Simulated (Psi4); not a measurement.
**F2Ge (SMILES [F][Ge][F]): HF/def2-TZVP (density fitting, sweep point 2)**

Wanted: a single-point energy of F2Ge. 

The calculation is run with Psi4 1.11.

## 1. The system as given

F2Ge has 3 atoms, charge 0, and is taken as a singlet. As SMILES, `[F][Ge][F]`. The coordinates come from a PBE0-D4/def2-TZVP relaxation.

Bond lengths: F1–Ge2 1.745 Å, Ge2–F3 1.745 Å. Angles: F1–Ge2–F3 97.2°.

## 2. A single-point energy at HF/def2-TZVP (density fitting, sweep point 2)

f2ge.dat

```
memory 1600 mb

molecule system {
  0 1
  F     -0.675900    -1.101800    -0.497500
  Ge     0.637500    -0.295200     0.320200
  F      0.027600     1.332100     0.164100
  symmetry c1
}

set basis def2-TZVP
set scf_type df
set soscf true

e, wfn = energy('scf', return_wfn=True)
print_variables()
```

Command:

```
$ psi4 f2ge.dat f2ge.out -n 1
```

f2ge.out:

```text
Psi4 1.11 release

   => Loading Basis Set <=

    Name: DEF2-TZVP
    Role: ORBITAL
    Keyword: BASIS

         ---------------------------------------------------------
                                   SCF
                              RHF Reference
                        1 Threads,   1525 MiB Core
         ---------------------------------------------------------

  ==> Geometry <==

    Molecular point group: c1
    Full point group: Cs

    Geometry (in Angstrom), charge = 0, multiplicity = 1:

[... 92 lines left out ...]
   @DF-RHF iter SAD: -2269.57748061856364   -2.26958e+03   0.00000e+00
[... 2 lines left out ...]
   @DF-RHF iter   3: -2274.41235670396100   -4.80900e-01   1.07498e-03 ADIIS/DIIS
[... 2 lines left out ...]
   @DF-RHF iter   6: -2274.41530221323819   -9.77752e-09   3.18883e-08 SOSCF, nmicro=conv
[... 31 lines left out ...]
  @DF-RHF Final Energy: -2274.41530221323819
[... 5 lines left out ...]
    Two-Electron Energy =                1089.8208240450728681
[... 16 lines left out ...]
 Dipole Y            :         -1.1785975            0.7983941           -0.3802034
[... 22 lines left out ...]
  "SCF TOTAL ENERGY"         =>   -2274.415302213238
[... 2 lines left out ...]
  Array Variable Map:
  ----------------------------------------------------------------------------
  "CURRENT DIPOLE"           =>       0.993006955439 ... -0.000000000000 1 by 3
  "SCF DIPOLE"               =>       0.993006955439 ... -0.000000000000 1 by 3
  "SCF TOTAL ENERGIES"       =>   -2269.577480618564 ... -2274.415302213238 1 by 7

    Psi4 run time: 0:00:01.13
```

Wall time 1.9 s (1 thread of Intel Xeon 6975P-C (Granite Rapids), shared host); peak memory 0.26 GiB.

## 3. Results

At HF/def2-TZVP (density fitting, sweep point 2):

| quantity | value |
| --- | --- |
| total energy | -2274.41530 Eh |
| dipole moment | 2.70 D |
| HOMO energy | -11.75 eV |
| LUMO energy | 0.45 eV |
| HOMO–LUMO gap | 12.20 eV |
